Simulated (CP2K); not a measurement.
# C9H21N (SMILES CCCN(CCC)CCC) at 3 levels

Wanted: a comparison of 3 runs (PDG, PM6, GFN0-xTB) of C9H21N. 

Program for the calculation: CP2K 2026.2.

3 further runs of the same task are left out: 1 that didn't finish, 2 set aside as unsound or not needed.

**1. The structure to begin with**

The species is C9H21N (31 atoms), meant as a singlet with charge 0. As SMILES, `CCCN(CCC)CCC`. Geometry: relaxed at GFN2-xTB. This is one conformer, not always the lowest.

Some bond lengths: C1–C2 1.523 Å, C2–C3 1.538 Å, C3–N4 1.446 Å, N4–C5 1.454 Å, C5–C6 1.532 Å, C6–C7 1.523 Å, N4–C8 1.448 Å, C8–C9 1.530 Å, C9–C10 1.523 Å, C1–H11 1.088 Å, C1–H12 1.088 Å, C1–H13 1.088 Å, C2–H14 1.092 Å, C2–H15 1.092 Å, C3–H16 1.094 Å, C3–H17 1.095 Å. Some angles: C1–C2–C3 111.3°, C2–C3–N4 116.0°, C3–N4–C5 114.7°, C3–N4–C8 114.9°, C5–N4–C8 114.9°, N4–C5–C6 110.9°, C5–C6–C7 111.6°, N4–C8–C9 111.3°, C8–C9–C10 111.5°, C1–C2–H14 109.5°.

**2. The energy at PDG (run 1)**

qs.inp reads:

```
&GLOBAL
 PROJECT_NAME qs
 RUN_TYPE ENERGY
 PRINT_LEVEL MEDIUM
&END GLOBAL

&FORCE_EVAL
 METHOD QUICKSTEP
 &DFT
  CHARGE 0
  MULTIPLICITY 1
  &QS
   METHOD PDG
   EPS_DEFAULT 1.0E-10
   &SE
    &COULOMB
     CUTOFF [angstrom] 50
     RC_RANGE [angstrom] 0
    &END COULOMB
    &EXCHANGE
     CUTOFF [angstrom] 50
     RC_RANGE [angstrom] 0
    &END EXCHANGE
   &END SE
  &END QS
  ! no periodic images
  &POISSON
   PERIODIC NONE
   POISSON_SOLVER ANALYTIC
  &END POISSON
  ! SCF settings
  &SCF
   SCF_GUESS ATOMIC
   EPS_SCF 1.0E-06
   MAX_SCF 100
   ADDED_MOS 4
   &DIAGONALIZATION
    ALGORITHM STANDARD
   &END DIAGONALIZATION
   &MIXING
    METHOD DIRECT_P_MIXING
    ALPHA 0.4
   &END MIXING
  &END SCF
  &PRINT
   &MOMENTS
    PERIODIC F
    REFERENCE COM
    MAX_MOMENT 1
   &END MOMENTS
   &MO ON
    ENERGIES T
    OCCUPATION_NUMBERS T
    NDIGITS 6
    &EACH
     QS_SCF 0
    &END EACH
    ADD_LAST NUMERIC
   &END MO
   &HIRSHFELD OFF
   &END HIRSHFELD
  &END PRINT
 &END DFT
 ! structure
 &SUBSYS
  ! box in angstrom
  &CELL
   ABC [angstrom] 17.5 15.2 17.9
   PERIODIC NONE
  &END CELL
  &COORD
   SCALED T
   C    0.33606800   0.48292336   0.33190782
   C    0.40784229   0.50181612   0.37725140
   C    0.40740286   0.45113125   0.45162793
   N    0.47047829   0.46881678   0.50164469
   C    0.46691771   0.55352204   0.53917654
   C    0.44652229   0.54211480   0.62187095
   C    0.44243257   0.63025428   0.66214022
   C    0.54503029   0.44538586   0.47275196
   C    0.60021314   0.42134572   0.53584413
   C    0.67580857   0.38690822   0.50541508
   H    0.33168857   0.41300822   0.31961732
   H    0.33708457   0.51878651   0.27933073
   H    0.28530114   0.50254836   0.36278883
   H    0.45819714   0.48303454   0.34496816
   H    0.41168400   0.57233257   0.38841732
   H    0.35469943   0.46616283   0.48187095
   H    0.40732571   0.38047138   0.43972402
   H    0.52193829   0.58745691   0.53467486
   H    0.42391829   0.59609770   0.51315251
   H    0.48924114   0.50016480   0.64828101
   H    0.39160457   0.50843914   0.62585028
   H    0.49716171   0.66407401   0.65911006
   H    0.39927657   0.67228586   0.63679777
   H    0.42788457   0.62098125   0.72066927
   H    0.57055314   0.49843125   0.43871173
   H    0.53795143   0.38785033   0.43677765
   H    0.57322286   0.37139046   0.57075531
   H    0.61088571   0.47900691   0.57060503
   H    0.71469886   0.37117928   0.55087598
   H    0.70287314   0.43599507   0.46994190
   H    0.66677657   0.32771414   0.47241341
  &END COORD
 &END SUBSYS
&END FORCE_EVAL
```

Command:

```sh
$ OMP_NUM_THREADS=1 cp2k.psmp qs.inp > qs.out
```

The program printed:

```text
CP2K| version string:                                       CP2K version 2026.2
[...]
 GLOBAL| Method name                                                        CP2K
[...]
 GLOBAL| Run type                                                         ENERGY
[...]
                             - Atoms:                                         31
[...]
                             - Spherical basis functions:                     61
[...]
 Number of electrons:                                                         62
[...]
     1 P_Mix/Diag. 0.40E+00    0.0     0.83606307       -38.5402602507 -3.85E+01
[...]
    17 DIIS/Diag.  0.18E-06    0.0     0.00000029       -57.8967234954 -1.43E-11
  *** SCF run converged in    17 steps ***
  Core-core repulsion energy [eV]:                           7967.06879534124528
  Core Hamiltonian energy [eV]:                             -2338.47607267667581
  Two-electron integral energy [eV]:                       -14408.08537947129662
  Electronic energy [eV]:                                   -9542.51876241232458
  Total energy [eV]:                                        -1575.44996707107907
  Atomic reference energy [eV]:                              1573.84331704938018
  Heat of formation [kcal/mol]:                               -37.05023260999210
[...]
 SE_DIPOLE| Moment [Debye]         -0.10200993      -0.60486968       0.81858632
 SE_DIPOLE| Derivative [a.u.]       0.00000000       0.00000000       0.00000000
 ENERGY| Total FORCE_EVAL ( QS ) energy [hartree]            -57.896723495431161
[...]
```

Run time: 0.46 s. Hardware: 1 thread of Arm Neoverse N1, shared host; peak memory 0.14 GiB.

**3. Energy and forces at PM6 (run 2)**

run.inp reads:

```
&GLOBAL
   PROJECT run
   RUN_TYPE ENERGY_FORCE
   PRINT_LEVEL MEDIUM
&END GLOBAL
&FORCE_EVAL
   METHOD QUICKSTEP
   &DFT
      CHARGE 0
      MULTIPLICITY 1
      &QS
         METHOD PM6
         EPS_DEFAULT 1.0E-14
         &SE
            &COULOMB
               CUTOFF [angstrom] 50
               RC_RANGE [angstrom] 0
            &END COULOMB
            &EXCHANGE
               CUTOFF [angstrom] 50
               RC_RANGE [angstrom] 0
            &END EXCHANGE
         &END SE
      &END QS
      &POISSON
         PERIODIC NONE
         POISSON_SOLVER ANALYTIC
      &END POISSON
      &SCF
         SCF_GUESS ATOMIC
         EPS_SCF 1.0E-07
         MAX_SCF 150
         ADDED_MOS 2
         &DIAGONALIZATION
            ALGORITHM STANDARD
         &END DIAGONALIZATION
         &MIXING
            METHOD DIRECT_P_MIXING
            ALPHA 0.4
         &END MIXING
      &END SCF
      &PRINT
         &MOMENTS
            PERIODIC F
            REFERENCE COM
            MAX_MOMENT 1
         &END MOMENTS
         &MO ON
            ENERGIES T
            OCCUPATION_NUMBERS T
            NDIGITS 6
            &EACH
               QS_SCF 0
            &END EACH
            ADD_LAST NUMERIC
         &END MO
         &HIRSHFELD OFF
         &END HIRSHFELD
      &END PRINT
   &END DFT
   &SUBSYS
      &CELL
         ABC [angstrom] 19.5 17.2 19.9
         PERIODIC NONE
      &END CELL
      &COORD
         C     -2.537260    -0.132880    -2.988620
         C     -1.281210     0.154290    -2.176970
         C     -1.288900    -0.616120    -0.845630
         N     -0.185080    -0.347300     0.049670
         C     -0.247390     0.940220     0.721490
         C     -0.604310     0.766830     2.201720
         C     -0.675880     2.106550     2.922540
         C      1.119580    -0.703450    -0.467510
         C      2.085280    -1.068860     0.661840
         C      3.408200    -1.592310     0.117160
         H     -2.613900    -1.195590    -3.208620
         H     -2.519470     0.412240    -3.929750
         H     -3.425680     0.165420    -2.435850
         H     -0.400000    -0.131190    -2.754840
         H     -1.213980     1.226140    -1.977100
         H     -2.211210    -0.387640    -0.304280
         H     -1.290250    -1.690150    -1.058710
         H      0.715470     1.456030     0.640910
         H     -0.999880     1.587370     0.255660
         H      0.143270     0.129190     2.674460
         H     -1.565370     0.254960     2.272950
         H      0.281880     2.620610     2.868300
         H     -1.431110     2.745430     2.468910
         H     -0.930470     1.965600     3.970210
         H      1.566230     0.102840    -1.076830
         H      0.995700    -1.577990    -1.111450
         H      1.612950    -1.828180     1.286750
         H      2.272050    -0.192410     1.284060
         H      4.088780    -1.831390     0.930910
         H      3.881830    -0.846190    -0.517810
         H      3.250140    -2.492060    -0.473570
      &END COORD
      &TOPOLOGY
         &CENTER_COORDINATES
         &END CENTER_COORDINATES
      &END TOPOLOGY
   &END SUBSYS
   &PRINT
      &FORCES ON
      &END FORCES
   &END PRINT
&END FORCE_EVAL
```

Command:

```sh
$ OMP_NUM_THREADS=1 cp2k.psmp run.inp > run.out
```

The program printed:

```text
CP2K| version string:                                       CP2K version 2026.2
[...]
 GLOBAL| Method name                                                        CP2K
[...]
 GLOBAL| Run type                                                   ENERGY_FORCE
[...]
                             - Atoms:                                         31
[...]
                             - Spherical basis functions:                     61
[...]
 Number of electrons:                                                         62
[...]
     1 P_Mix/Diag. 0.40E+00    0.0     0.82661330       -38.4040684480 -3.84E+01
[...]
    18 DIIS/Diag.  0.47E-07    0.0     0.00000006       -57.6347141696 -8.53E-14
  *** SCF run converged in    18 steps ***
  Core-core repulsion energy [eV]:                           8157.36284529659497
  Core Hamiltonian energy [eV]:                             -2480.53137049781026
  Two-electron integral energy [eV]:                       -14490.30361106367855
  Electronic energy [eV]:                                   -9725.68317602964999
  Total energy [eV]:                                        -1568.32033073305502
  Atomic reference energy [eV]:                              1566.99283054937996
  Heat of formation [kcal/mol]:                               -30.61288390794705
[...]
 SE_DIPOLE| Moment [Debye]         -0.16096897      -0.70784804       0.89847768
 SE_DIPOLE| Derivative [a.u.]       0.00000000       0.00000000       0.00000000
 ENERGY| Total FORCE_EVAL ( QS ) energy [hartree]            -57.634714169642905
 FORCES| Atomic forces [hartree/bohr]
 FORCES|   Atom     x               y               z               |f|
 FORCES|      1  2.40027163E-03 -8.00459583E-05  2.44735625E-03   3.42888668E-03
 FORCES|      2 -2.83046440E-03 -2.54246867E-04 -1.59065203E-03   3.25673826E-03
 FORCES|      3 -1.48631603E-02 -1.80055996E-03 -1.59824864E-02   2.18996672E-02
 FORCES|      4 -6.52277084E-03 -1.75490749E-02  2.70904024E-02   3.29303275E-02
 FORCES|      5  1.78744642E-04  2.28051163E-02  5.31656729E-03   2.34173262E-02
 FORCES|      6 -5.13984914E-04  8.08744964E-04  1.34991469E-03   1.65545117E-03
 FORCES|      7  7.90721730E-04 -1.46855680E-03 -3.34770843E-03   3.74019407E-03
 FORCES|      8  2.33920617E-02 -1.55751781E-03 -1.43028564E-02   2.74624492E-02
 FORCES|      9  3.47157589E-03 -7.75197341E-04  3.87863091E-04   3.57815705E-03
 FORCES|     10 -3.08632370E-03  1.45533961E-03 -8.32726507E-04   3.51238392E-03
 FORCES|     11 -2.34415667E-03 -4.17873418E-03 -2.42524227E-03   5.37016665E-03
 FORCES|     12 -1.36454159E-03  1.48453551E-03 -4.06450161E-03   4.53717894E-03
 FORCES|     13 -5.21400367E-03  7.89307587E-04  3.78683536E-04   5.28698799E-03
[...]
```

Wall time 0.48 s (1 thread of Arm Neoverse N1, shared host); peak memory 0.14 GiB.

**4. Energy and gradient at GFN0-xTB (run 3)**

mol.inp reads:

```
&GLOBAL
 PROJECT mol
 RUN_TYPE ENERGY_FORCE
 PRINT_LEVEL MEDIUM
&END
&FORCE_EVAL
 METHOD QUICKSTEP
 &DFT
  CHARGE 0
  MULTIPLICITY 1
  &QS
   METHOD XTB
   EPS_DEFAULT 1.0E-10
   &XTB
    GFN_TYPE 0
    CHECK_ATOMIC_CHARGES F
   &END
  &END
  &POISSON
   PERIODIC NONE
   POISSON_SOLVER ANALYTIC
  &END
  &SCF
   SCF_GUESS ATOMIC
   EPS_SCF 1.0E-06
   MAX_SCF 150
   ADDED_MOS 8
   &DIAGONALIZATION
    ALGORITHM STANDARD
   &END
   &MIXING
    METHOD DIRECT_P_MIXING
    ALPHA 0.4
   &END
  &END
  &PRINT
   &MOMENTS
    PERIODIC F
    REFERENCE COM
    MAX_MOMENT 1
   &END
   &MO ON
    ENERGIES T
    OCCUPATION_NUMBERS T
    NDIGITS 6
    &EACH
     QS_SCF 0
    &END
    ADD_LAST NUMERIC
   &END
   &HIRSHFELD OFF
   &END
  &END
 &END
 &SUBSYS
  &CELL
   ABC [angstrom] 15.5 13.2 15.9
   PERIODIC NONE
  &END
  &COORD
   C     -2.537260    -0.132880    -2.988620
   C     -1.281210     0.154290    -2.176970
   C     -1.288900    -0.616120    -0.845630
   N     -0.185080    -0.347300     0.049670
   C     -0.247390     0.940220     0.721490
   C     -0.604310     0.766830     2.201720
   C     -0.675880     2.106550     2.922540
   C      1.119580    -0.703450    -0.467510
   C      2.085280    -1.068860     0.661840
   C      3.408200    -1.592310     0.117160
   H     -2.613900    -1.195590    -3.208620
   H     -2.519470     0.412240    -3.929750
   H     -3.425680     0.165420    -2.435850
   H     -0.400000    -0.131190    -2.754840
   H     -1.213980     1.226140    -1.977100
   H     -2.211210    -0.387640    -0.304280
   H     -1.290250    -1.690150    -1.058710
   H      0.715470     1.456030     0.640910
   H     -0.999880     1.587370     0.255660
   H      0.143270     0.129190     2.674460
   H     -1.565370     0.254960     2.272950
   H      0.281880     2.620610     2.868300
   H     -1.431110     2.745430     2.468910
   H     -0.930470     1.965600     3.970210
   H      1.566230     0.102840    -1.076830
   H      0.995700    -1.577990    -1.111450
   H      1.612950    -1.828180     1.286750
   H      2.272050    -0.192410     1.284060
   H      4.088780    -1.831390     0.930910
   H      3.881830    -0.846190    -0.517810
   H      3.250140    -2.492060    -0.473570
  &END
  &TOPOLOGY
   &CENTER_COORDINATES
   &END
  &END
 &END
 &PRINT
  &FORCES ON
  &END
 &END
&END
```

Command:

```sh
$ OMP_NUM_THREADS=1 cp2k.psmp -i mol.inp > mol.out 2>&1
```

The program printed:

```text
CP2K| version string:                                       CP2K version 2026.2
[...]
 GLOBAL| Method name                                                        CP2K
[...]
 GLOBAL| Run type                                                   ENERGY_FORCE
[...]
                             - Atoms:                                         31
[...]
                             - Spherical basis functions:                     82
[...]
 Number of electrons:                                                         62
[...]
 TB_DIPOLE| Moment [Debye]          0.13836968       0.46101058      -0.48840389
 TB_DIPOLE| Derivative [a.u.]       0.00000000       0.00000000       0.00000000
[...]
 ENERGY| Total FORCE_EVAL ( QS ) energy [hartree]            -33.709774339303742
 FORCES| Atomic forces [hartree/bohr]
 FORCES|   Atom     x               y               z               |f|
 FORCES|      1  2.07623615E-03 -1.02262659E-04  2.29306577E-03   3.09505490E-03
 FORCES|      2  2.65007950E-03 -1.61890710E-03  6.30281940E-03   7.02633004E-03
 FORCES|      3 -4.02540182E-03  2.27390156E-04 -5.36400741E-03   6.71030116E-03
 FORCES|      4  1.24939946E-03  2.25298108E-03  3.51848843E-03   4.36081226E-03
 FORCES|      5 -4.19806920E-04  4.92023095E-03  2.12771055E-03   5.37699383E-03
 FORCES|      6  1.18556379E-03 -1.18261747E-03 -6.11679664E-03   6.34187249E-03
 FORCES|      7  4.84832745E-04 -2.30824899E-03 -2.26352942E-03   3.26904293E-03
 FORCES|      8  7.31418817E-03  2.02907458E-04 -3.12314574E-03   7.95566209E-03
 FORCES|      9 -4.71194307E-03  2.08573582E-03 -3.05169166E-03   5.98878313E-03
 FORCES|     10 -3.12008636E-03  1.09202355E-03  3.30683061E-04   3.32216881E-03
 FORCES|     11  1.14970992E-03 -2.58162491E-03  2.98610228E-04   2.84179312E-03
 FORCES|     12  1.19746375E-03  1.33202051E-03 -1.14612339E-03   2.12645171E-03
 FORCES|     13 -9.43861473E-04  1.09021604E-03  2.39812880E-03   2.79829720E-03
[...]
```

It took 0.42 s on 1 thread of Arm Neoverse N1, shared host; peak memory 0.14 GiB.

**5. The series**

```csv
run,level,task,SCF convergence threshold,energy (Eh),dipole moment (D),HOMO energy (eV),LUMO energy (eV),wall time
1,PDG,energy,1e-06,-57.896723,1.02,-8.70,2.52,0.46 s
2,PM6,gradient,1e-07,-57.634714,1.16,-8.17,2.77,0.48 s
3,GFN0-xTB,gradient,1e-06,-33.709774,0.69,-11.17,-4.11,0.42 s
```

**6. Results**

| quantity | value |
| --- | --- |
| run 3: total energy | -33.70977 Eh |
| run 3: dipole moment (from atomic charges alone) | 0.69 D |
| run 3: HOMO energy | -11.17 eV |
| run 3: LUMO energy | -4.11 eV |
| run 3: HOMO–LUMO gap | 7.05 eV |
| run 3: dispersion energy | -31.00 kJ/mol |
| run 3: largest force on an atom | 0.409 eV/Å |

What this shows: The dipole moment (its size) runs from 0.69 D (GFN0-xTB) to 1.16 D (PM6). Some of these are taken from atomic charges alone. Force-field and semi-empirical energies have zeros of their own, so their totals don't compare. All runs together took 1.4 s, the longest 0.48 s.
